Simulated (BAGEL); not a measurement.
**CH3BBr (SMILES C[B]Br) at UHF/3-21G (density fitting with qzvpp-jkfit)**

What is the vertical doublet–quartet gap of CH3BBr at UHF/3-21G (density fitting with qzvpp-jkfit)? 

The calculation is run with BAGEL 1.2.2.

5 further runs of the same task are left out: 3 that didn't finish, 2 set aside as unsound or not needed. Runs told in other sessions of the task aren't counted.

## (1) The molecule

CH3BBr has 6 atoms, charge 0, and is taken as a doublet. As SMILES, `C[B]Br`. The shape is that of a PBE0-D4/def2-TZVP optimisation.

Bond lengths: C1–B2 1.542 Å, B2–Br3 1.890 Å, C1–H4 1.099 Å, C1–H5 1.094 Å, C1–H6 1.092 Å. Angles: C1–B2–Br3 126.3°, B2–C1–H4 106.3°, B2–C1–H5 113.4°, B2–C1–H6 112.9°, H4–C1–H5 107.2°, H4–C1–H6 106.6°, H5–C1–H6 109.9°.

## (2) The energy at UHF/3-21G (density fitting with qzvpp-jkfit)

Input file input.json:

```json
{ "bagel" : [

{
  "title" : "molecule",
  "basis" : "3-21g",
  "df_basis" : "qzvpp-jkfit",
  "angstrom" : true,
  "geometry" : [
    { "atom" : "C", "xyz" : [   -0.320400,    0.337300,   -0.311000 ] },
    { "atom" : "B", "xyz" : [    0.157600,   -1.056200,    0.144200 ] },
    { "atom" : "Br", "xyz" : [    1.616800,   -1.419300,    1.288500 ] },
    { "atom" : "H", "xyz" : [   -1.026400,    0.687700,    0.455600 ] },
    { "atom" : "H", "xyz" : [    0.485000,    1.076000,   -0.369800 ] },
    { "atom" : "H", "xyz" : [   -0.870300,    0.310400,   -1.253600 ] }
  ]
},
{ "title" : "uhf", "charge" : 0, "nopen" : 1 },
{ "title" : "print", "file" : "orbitals.molden", "orbitals" : true }

]}
```

The run is started by

```bash
$ BAGEL_NUM_THREADS=1 BAGEL input.json > input.out
```

Log:

```text
* using 1 threads per process

  ===============================================================
  ===============================================================

  *** Geometry ***

  { "atom" : "C", "xyz" : [     -0.605468,      0.637405,     -0.587705 ] },
  { "atom" : "B", "xyz" : [      0.297821,     -1.995929,      0.272499 ] },
  { "atom" : "Br", "xyz" : [      3.055309,     -2.682088,      2.434912 ] },
  { "atom" : "H", "xyz" : [     -1.939615,      1.299565,      0.860959 ] },
  { "atom" : "H", "xyz" : [      0.916517,      2.033345,     -0.698821 ] },
  { "atom" : "H", "xyz" : [     -1.644629,      0.586571,     -2.368961 ] },

  Number of auxiliary basis functions:      470

  Since a DF basis is specified, we compute 2- and 3-index integrals:
    o Being stored without compression. Storage requirement is 0.008 GB

  Number of basis functions:       46
  Number of electrons      :       49

    * METHOD: MOLECULE                             0.17

  *** Open-shell HF ***

  === Nuclear Repulsion ===
   124.5696060748

      * DIIS with orbital gradients will be used.

  === UHF iteration (3-21g) ===
      0      -2623.89360414          0.02884873           0.07
      1      -2623.94987116          0.00918447           0.07
      2      -2623.95778559          0.00360307           0.07
      3      -2623.95922187          0.00131321           0.07
      4      -2623.95983032          0.00029959           0.07
      5      -2623.95990367          0.00010552           0.07
      6      -2623.95991752          0.00003439           0.07
      7      -2623.95992064          0.00001593           0.07
      8      -2623.95992153          0.00000952           0.08
      9      -2623.95992172          0.00000489           0.07
     10      -2623.95992174          0.00000215           0.07
     11      -2623.95992176          0.00000112           0.07
     12      -2623.95992177          0.00000050           0.07
     13      -2623.95992177          0.00000017           0.07
     14      -2623.95992177          0.00000007           0.07
     15      -2623.95992177          0.00000003           0.07
     16      -2623.95992177          0.00000002           0.07
     17      -2623.95992177          0.00000001           0.07
    * SCF iteration converged.

    * S^2 (UHF) is 0.7535

    * Permanent dipole moment:
           (    0.388042,    -0.500955,     0.286950) a.u.

    * METHOD: UHF                                  1.40

    * METHOD: PRINT                                0.01

  ===============================================================
```

It took 1.7 s on 1 thread of Arm Neoverse V1, shared host.

## (3) The quartet at the same level

Input file calc.json:

```json
{ "bagel" : [

{
  "title" : "molecule",
  "basis" : "3-21g",
  "df_basis" : "qzvpp-jkfit",
  "angstrom" : true,
  "geometry" : [
    { "atom" : "C", "xyz" : [   -0.320400,    0.337300,   -0.311000 ] },
    { "atom" : "B", "xyz" : [    0.157600,   -1.056200,    0.144200 ] },
    { "atom" : "Br", "xyz" : [    1.616800,   -1.419300,    1.288500 ] },
    { "atom" : "H", "xyz" : [   -1.026400,    0.687700,    0.455600 ] },
    { "atom" : "H", "xyz" : [    0.485000,    1.076000,   -0.369800 ] },
    { "atom" : "H", "xyz" : [   -0.870300,    0.310400,   -1.253600 ] }
  ]
},
{
  "title" : "uhf",
  "nopen" : 3
},
{
  "title" : "print",
  "file" : "orbitals.molden",
  "orbitals" : true
}

]}
```

The run is started by

```bash
$ BAGEL_NUM_THREADS=1 BAGEL calc.json > calc.out
```

Log:

```text
* using 1 threads per process

  ===============================================================
  ===============================================================

  *** Geometry ***

  { "atom" : "C", "xyz" : [     -0.605468,      0.637405,     -0.587705 ] },
  { "atom" : "B", "xyz" : [      0.297821,     -1.995929,      0.272499 ] },
  { "atom" : "Br", "xyz" : [      3.055309,     -2.682088,      2.434912 ] },
  { "atom" : "H", "xyz" : [     -1.939615,      1.299565,      0.860959 ] },
  { "atom" : "H", "xyz" : [      0.916517,      2.033345,     -0.698821 ] },
  { "atom" : "H", "xyz" : [     -1.644629,      0.586571,     -2.368961 ] },

  Number of auxiliary basis functions:      470

  Since a DF basis is specified, we compute 2- and 3-index integrals:
    o Being stored without compression. Storage requirement is 0.008 GB

  Number of basis functions:       46
  Number of electrons      :       49

    * METHOD: MOLECULE                             0.18

  *** Open-shell HF ***

  === Nuclear Repulsion ===
   124.5696060748

      * DIIS with orbital gradients will be used.

  === UHF iteration (3-21g) ===
      0      -2623.68102763          0.02897794           0.08
      1      -2623.74727405          0.00988456           0.08
      2      -2623.76048398          0.00607089           0.07
      3      -2623.76413919          0.00264401           0.07
      4      -2623.76777136          0.00148431           0.08
      5      -2623.76954572          0.00113942           0.16
      6      -2623.77109315          0.00072966           0.12
      7      -2623.77146844          0.00050658           0.08
      8      -2623.77177008          0.00016480           0.07
      9      -2623.77179041          0.00003557           0.07
     10      -2623.77179173          0.00001406           0.07
     11      -2623.77179193          0.00000510           0.07
     12      -2623.77179198          0.00000439           0.09
     13      -2623.77179202          0.00000407           0.10
     14      -2623.77179204          0.00000396           0.08
     15      -2623.77179208          0.00000384           0.08
     16      -2623.77179213          0.00000368           0.08
     17      -2623.77179233          0.00000306           0.08
     18      -2623.77179260          0.00000180           0.08
     19      -2623.77179266          0.00000120           0.11
     20      -2623.77179268          0.00000073           0.10
     21      -2623.77179268          0.00000037           0.08
     22      -2623.77179268          0.00000018           0.08
     23      -2623.77179268          0.00000009           0.08
     24      -2623.77179268          0.00000005           0.07
     25      -2623.77179268          0.00000003           0.07
     26      -2623.77179268          0.00000003           0.08
     27      -2623.77179268          0.00000003           0.09
     28      -2623.77179268          0.00000003           0.08
     29      -2623.77179268          0.00000002           0.08
     30      -2623.77179268          0.00000002           0.08
     31      -2623.77179268          0.00000001           0.08
     32      -2623.77179268          0.00000001           0.07
     33      -2623.77179268          0.00000001           0.07
    * SCF iteration converged.

    * S^2 (UHF) is 3.7564

    * Permanent dipole moment:
           (   -1.081298,     0.061933,    -0.872730) a.u.

    * METHOD: UHF                                  3.04

    * METHOD: PRINT                                0.01

  ===============================================================
```

It took 3.6 s on 1 thread of Arm Neoverse V1, shared host.

## (4) Outcome

Level: UHF/3-21G (density fitting with qzvpp-jkfit).

| quantity | value |
| --- | --- |
| doublet: total energy | -2623.95992 Eh |
| doublet: dipole moment | 1.77 D |
| doublet: ⟨S²⟩ | 0.753 |
| quartet: total energy | -2623.77179 Eh |
| quartet: dipole moment | 3.54 D |
| quartet: ⟨S²⟩ | 3.756 |
| vertical energy of the quartet above the doublet | 5.119 eV |

In words: At this shape the quartet lies 5.12 eV (494 kJ/mol) above the doublet.
